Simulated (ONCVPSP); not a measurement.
**An ONCV potential for chlorine, from input to tests**

Do these settings give a usable potential? It is generated, then checked for transferability, scattering, ghosts and hardness.

Program: ONCVPSP 4.0.1.1 (patched build). Reference atom: PBE, scalar-relativistic, spherical and spin-unpolarised. All values are calculated.

**1. The atom and the settings**

The settings as typed:

```json
{"element": "chlorine (Cl, Z = 17)", "type": "optimised norm-conserving Vanderbilt (ONCV)", "frozen core": "[Ne]", "valence charge": "7", "reference configuration": "3s1.5 3p5.5", "partial waves": "3s: rc 1.05 bohr, ncon 4, nbas 8, qcut 5.9 1/bohr, 1 projector; 3p: rc 1.05 bohr, ncon 4, nbas 7, qcut 9 1/bohr, local; d scattering state at 0.12 Ha: rc 1.45 bohr, ncon 4, nbas 8, qcut 7.2 1/bohr, 2 projectors, debl 2.7 Ha", "local potential": "the p channel", "core correction": "Teter function, fcfact 4, rcfact 1.75"}
```

An earlier all-electron run gives the scale for the radii.

All-electron outer shells of the reference configuration (PBE, scalar-relativistic, ld1.x):

```tsv
shell	level (eV)	outermost node (bohr)	outermost maximum (bohr)
2s	-253.39	0.12	0.36
2p	-192.31	–	0.30
3s	-21.02	0.55	1.27
3p	-8.87	0.53	1.43
```

**2. Generating the potential**

File Cl.dat:

```
# ATOM AND REFERENCE CONFIGURATION
# atsym  z   nc   nv     iexc    psfile
  Cl 17.00    3    2        4      upf
#
#   n    l    f
    1    0    2.00
    2    0    2.00
    2    1    6.00
    3    0    1.50
    3    1    5.50
#
# PSEUDOPOTENTIAL AND OPTIMIZATION
# lmax
    2
#
#   l,   rc,      ep,       ncon, nbas, qcut
    0    1.05    0.00    4    8    5.90
    1    1.05    0.00    4    7    9.00
    2    1.45    0.12    4    8    7.20
#
# LOCAL POTENTIAL
# lloc, lpopt,  rc(5),   dvloc0
    1    5    1.05    0.00
#
# VANDERBILT-KLEINMAN-BYLANDER PROJECTORs
# l, nproj, debl
    0    1    3.10
    1    0    3.60
    2    2    2.70
#
# MODEL CORE CHARGE
# icmod, fcfact, rcfact
    3    4.00    1.75
#
# LOG DERIVATIVE ANALYSIS
# epsh1, epsh2, depsh
   -2.00    5.00    0.02
#
# OUTPUT GRID
# rlmax, drl
    6.00    0.01
#
# TEST CONFIGURATIONS
# ncnf
    4
# nvcnf
#   n    l    f
    2
    3    0    2.00
    3    1    5.00
#
    2
    3    0    2.00
    3    1    4.00
#
    2
    3    0    2.00
    3    1    3.00
#
    2
    3    0    2.00
    3    1    2.00
#
```

Command:

```console
$ oncvpsp.x < Cl.dat > Cl.out
```

What the program wrote to Cl.out (without the consistency checks and plot data):

```text
ONCVPSP  (Optimized Norm-Conservinng Vanderbilt PSeudopotential)
scalar-relativistic version 4.0.1.1, modified

#   n    l    f        energy (Ha)
    1    0    2.00    -1.0113440E+02
    2    0    2.00    -9.3118291E+00
    2    1    6.00    -7.0673283E+00
    3    0    1.50    -7.7266136E-01
    3    1    5.50    -3.2601107E-01

Reference configufation results
  iterations    23
  all-electron total energy (Ha)   -4.61210504D+02

Begin loop to  construct optimized pseudo wave functions
and semi-local pseudopoentials for all angular momenta

Calculating optimized projector #   1

 for l=   0

    Fraction of norm inside rc  0.195893
    Optimizing pswf for qcut=   5.88 a_B^-1,  ecut=  17.30 Ha
    Residual kinetic energy error=  2.09D-03 Ha

    Energy error per electron        Cutoff
         Ha          eV             Ha
         0.01000     0.27211       11.03
         0.00100     0.02721       77.19
         0.00010     0.00272      155.89
         0.00001     0.00027      214.73

Calculating optimized projector #   1

 for l=   1

    Fraction of norm inside rc  0.133732
    Optimizing pswf for qcut=   8.98 a_B^-1,  ecut=  40.35 Ha
    Residual kinetic energy error=  1.21D-03 Ha

    Energy error per electron        Cutoff
         Ha          eV             Ha
         0.01000     0.27211        8.67
         0.00100     0.02721       43.06
         0.00010     0.00272      125.84
         0.00001     0.00027      175.08

   Wellstate for l =  2  n =  3
     eigenvalue =   0.1200
     asymptotic potential =   0.6200
     half-point radius = 12.9500

   Wellstate for l =  2  n =  5
     eigenvalue =   2.8200
     asymptotic potential =   3.3200
     half-point radius =  3.4371

Calculating optimized projector #   1

 for l=   2

    Fraction of norm inside rc  0.026617
    Optimizing pswf for qcut=   7.19 a_B^-1,  ecut=  25.88 Ha
    Residual kinetic energy error=  3.94D-05 Ha

    Energy error per electron        Cutoff
         Ha          eV             Ha
         0.01000     0.27211        8.35
         0.00100     0.02721       16.69
         0.00010     0.00272       23.18
         0.00001     0.00027       61.40

Calculating optimized projector #   2

 for l=   2

    Fraction of norm inside rc  0.129573
    Optimizing pswf for qcut=   7.19 a_B^-1,  ecut=  25.88 Ha
    Residual kinetic energy error=  4.67D-03 Ha

    Energy error per electron        Cutoff
         Ha          eV             Ha
         0.01000     0.27211       23.40
         0.00100     0.02721       33.50
         0.00010     0.00272      111.43
         0.00001     0.00027      139.18

Construct Vanderbilt / Kleinmman-Bylander projectors

B matrix Hermiticity error, ll=   2
   1   2   -3.2239E-05

  Orthonormal projector coefficients -6.9430E+00 -2.2288E+00

Model core correction analysis
  based on d2Exc/dn_idn_j

d2excae - all-electron derivatives

   -3.579917D-02   -2.956423D-02
   -2.956502D-02   -2.716986D-02

d2excps - pseudofunction derivatives with no core correction

   -3.772974D-02   -3.095915D-02
   -3.096041D-02   -2.814396D-02

rms 2nd derivative error    1.463634E-03

rmatch, rhocmatch    0.8346    2.8322

Teter function model core charge with specified parameters

d2excps - pseudofunction derivatives with core correction

   -3.086289D-02   -2.637682D-02
   -2.637716D-02   -2.503621D-02

rms 2nd derivative error    3.508609E-03

Pseudoatom total energy  -14.871330

Diagnostic tests using Vanderbilt-Kleinman-Bylander pseudopotentials
  1 or more projectors used as specified by nproj input data

   l    rcore       rmatch      e in        delta e   norm test  slope test

   0   1.0538560   1.0858534  -0.7726614   0.0000018   1.0000080   0.9999876

   1   1.0538560   1.0858534  -0.3260111   0.0000125   1.0000207   1.0000187

   2   1.4557012   1.4998995   0.1200000   0.0000091   1.0000528   1.0000528
   2   1.4557012   1.4998995   2.8200000  -0.0000008   1.0001841   1.0001841

 Testing for bound ghosts
   n   l    E NL Schr. Eq   E Basis Diag.   E Cutoff

   1   0       -0.772660       -0.728881    167.08

 Testing for highly-localized positive-energy ghosts
       l    <radius>/rc     E Basis Diag.   E Cutoff

Test configuration 0

   n   l     f        eae           eps        diff
   1   0  2.0000 -101.13439583
   2   0  2.0000   -9.31182911
   2   1  6.0000   -7.06732831
   3   0  1.5000   -0.77266136   -0.77265958    1.77D-06
   3   1  5.5000   -0.32601107   -0.32599857    1.25D-05

    Total energies and differences
      AE_ref= -4.61210504D+02  AE_tst= -4.61210504D+02  dif=  0.00D+00
      PS_ref= -1.48713299D+01  PS_tst= -1.48713299D+01  dif= -5.33D-15
      PSP excitation error=  5.33D-15

Test configuration 1

   n   l     f        eae           eps        diff
   1   0  2.0000 -101.10868280
   2   0  2.0000   -9.28644538
   2   1  6.0000   -7.04225176
   3   0  2.0000   -0.76041725   -0.76038372    3.35D-05
   3   1  5.0000   -0.31586689   -0.31586020    6.70D-06

    Total energies and differences
      AE_ref= -4.61210504D+02  AE_tst= -4.61433302D+02  dif= -2.23D-01
      PS_ref= -1.48713299D+01  PS_tst= -1.50941303D+01  dif= -2.23D-01
      PSP excitation error=  1.62D-06

Test configuration 2

   n   l     f        eae           eps        diff
   1   0  2.0000 -101.58997250
   2   0  2.0000   -9.75782389
   2   1  6.0000   -7.51474620
   3   0  2.0000   -1.17943899   -1.17907755    3.61D-04
   3   1  4.0000   -0.71388463   -0.71353240    3.52D-04

    Total energies and differences
      AE_ref= -4.61210504D+02  AE_tst= -4.60923400D+02  dif=  2.87D-01
      PS_ref= -1.48713299D+01  PS_tst= -1.45843499D+01  dif=  2.87D-01
      PSP excitation error=  1.24D-04

Test configuration 3

   n   l     f        eae           eps        diff
   1   0  2.0000 -102.16287788
   2   0  2.0000  -10.31132582
   2   1  6.0000   -8.07035097
   3   0  2.0000   -1.65066312   -1.65012274    5.40D-04
   3   1  3.0000   -1.16439521   -1.16377076    6.24D-04

    Total energies and differences
      AE_ref= -4.61210504D+02  AE_tst= -4.59988241D+02  dif=  1.22D+00
      PS_ref= -1.48713299D+01  PS_tst= -1.36496384D+01  dif=  1.22D+00
      PSP excitation error=  5.71D-04

Test configuration 4

   n   l     f        eae           eps        diff
   1   0  2.0000 -102.81896836
   2   0  2.0000  -10.93703232
   2   1  6.0000   -8.69929363
   3   0  2.0000   -2.16371979   -2.16394923   -2.29D-04
   3   1  2.0000   -1.65791535   -1.65789835    1.70D-05

    Total energies and differences
      AE_ref= -4.61210504D+02  AE_tst= -4.58580469D+02  dif=  2.63D+00
      PS_ref= -1.48713299D+01  PS_tst= -1.22422128D+01  dif=  2.63D+00
      PSP excitation error=  9.17D-04
```

Run time: 2.2 s. Hardware: 1 thread of Neoverse-V2, shared host.

All-electron and pseudo partial waves u(r) = r·R(r), from the program's wave files:

```
r (bohr)    3s AE   3s PS
   0.072   0.1929  0.0189
   0.145  -0.1058  0.0437
   0.217  -0.3456  0.0754
   0.290  -0.4362  0.1139
   0.362  -0.3986  0.1585
   0.435  -0.2772  0.2136
   0.507  -0.1153  0.2798
   0.580   0.0627  0.3558
   0.652   0.2336  0.4328
   0.725   0.3909  0.5080
   0.798   0.5268  0.5816
   0.870   0.6378  0.6558
   0.942   0.7265  0.7293
   1.015   0.7944  0.7945
   1.088   0.8422  0.8422
   1.160   0.8717  0.8717
   1.232   0.8863  0.8863
   1.305   0.8882  0.8882
   1.378   0.8795  0.8795
   1.450   0.8626  0.8626
   1.522   0.8392  0.8392
   1.595   0.8104  0.8104
   1.668   0.7780  0.7780
   1.740   0.7436  0.7436
   1.812   0.7076  0.7076
   1.885   0.6703  0.6703
```

Densities times 4π (e/bohr³); a dash where the program caps the true core:

```
r (bohr)  pseudo valence  true core  model core
   0.072          0.1828          –       11.24
   0.217           0.727          –       10.56
   0.362           1.347          –       9.319
   0.507           1.938          –       7.705
   0.652           2.375      13.73       5.957
   0.798           2.688      3.898       4.279
   0.942           3.054      1.111       2.864
   1.088           3.144     0.3118       1.753
   1.232           2.842    0.08934      0.9852
   1.378           2.367    0.02521      0.4926
   1.522           1.882   0.007296      0.2187
   1.668           1.445   0.002086     0.08107
   1.812           1.091  0.0006107     0.02404
```

**3. Transferability, from the output's test configurations**

Excitation and ionisation energies from 3s1.5 3p5.5, with the error of the potential.

```csv
valence configuration,charge,ΔE all-electron (eV),error AE − PS (meV)
3s2 3p5,0,-6.063,0.0
3s2 3p4,+1,7.812,+3.4
3s2 3p3,+2,33.259,+16
3s2 3p2,+3,71.567,+25
```

**4. Logarithmic derivatives**

Taken from the files of the generation run. The phase is arctan(r·R′/R) of the radial function R, unwrapped, with energies in Ha. A pole is an energy at which the radial function vanishes at the test radius. The pseudo phase is shifted by a multiple of π to meet the all-electron one at the reference energy. Levels narrower than the energy grid can be missing from the poles. The last column is the largest difference on the grid between −0.5 and +0.5 Ha.

| channel | radius (bohr) | reference (Ha) | poles AE | poles PS | window around the reference with phases within 0.05 rad (Ha) | largest difference near zero (rad) |
| --- | --- | --- | --- | --- | --- | --- |
| s | 1.07 | -0.77 | none | 4.96 | below 2.3 | 0.016 |
| p | 1.07 | -0.33 | none | none | below 2.0 | 0.010 |
| d | 1.47 | 0.12 | 2.71 | 2.71 | the whole range | 0.000 |

Phases (rad) along the scan:

```
E (Ha)    s AE    s PS    d AE    d PS
 -1.98   0.445   0.427   1.078   1.078
 -1.62   0.270   0.259   1.008   1.009
 -1.26   0.068   0.064   0.910   0.910
 -0.90  -0.149  -0.149   0.762   0.762
 -0.54  -0.363  -0.364   0.526   0.526
 -0.18  -0.557  -0.562   0.149   0.149
  0.18  -0.722  -0.734  -0.343  -0.343
  0.54  -0.858  -0.877  -0.774  -0.774
  0.90  -0.967  -0.993  -1.058  -1.058
  1.26  -1.056  -1.089  -1.237  -1.237
  1.62  -1.129  -1.168  -1.357  -1.357
  1.98  -1.189  -1.234  -1.443  -1.443
  2.34  -1.239  -1.290  -1.512  -1.512
  2.70  -1.282  -1.339  -1.569  -1.569
  3.06  -1.318  -1.382  -1.623  -1.623
  3.42  -1.350  -1.421  -1.676  -1.676
  3.78  -1.378  -1.457  -1.734  -1.733
  4.14  -1.403  -1.492  -1.802  -1.801
  4.50  -1.425  -1.526  -1.892  -1.890
  4.86  -1.445  -1.561  -2.024  -2.020
```

**5. Convergence and ghost test**

Read off the output, the cutoffs (Ha) at which the residual kinetic energy of the hardest occupied pseudo-wave falls to 1 and 0.1 mHa per electron: 77 Ha and 156 Ha.

The program's own ghost test: no bound ghost flagged; no localised positive-energy state flagged.

Cutoff (Ha) at which the first wave of each channel reaches a given error (Ha per electron):

```
  error      s      p     d
1.0e-02   11.0    8.7   8.3
3.2e-03   14.1   32.8  12.7
1.0e-03   77.2   43.1  16.7
3.2e-04  139.6  107.4  20.1
1.0e-04  155.9  125.8  23.2
3.2e-05  168.9  138.2  27.2
1.0e-05  214.7  175.1  61.4
```

**6. Outcome**

| quantity | value |
| --- | --- |
| cutoffs for 1 and 0.1 mHa per electron, occupied waves | 77 Ha and 156 Ha |
| bound ghosts | none found |
| GHOST(+) flags | none at low energy |
| largest test error (AE − PS) | +25 meV, for 3s2 3p2 |
| largest phase difference near zero energy, channels read | 0.016 rad |
| rms error of d²Exc/dn², without and with the model core | 1.46 and 3.51 mHa |

The worst unpolarised test, 3s2 3p2, is off by 25 meV on 71.6 eV; by total energies transferability rates as good. It counts as very hard, with 77 Ha needed at the looser tolerance. At the looser tolerance the 3s wave is the slowest; 3p needs 43 Ha. The program's ghost test flags no bound state. Near zero energy the phases of the channels with partial waves agree within 0.016 rad. These are tests on the free atom; a crystal test is still owed.
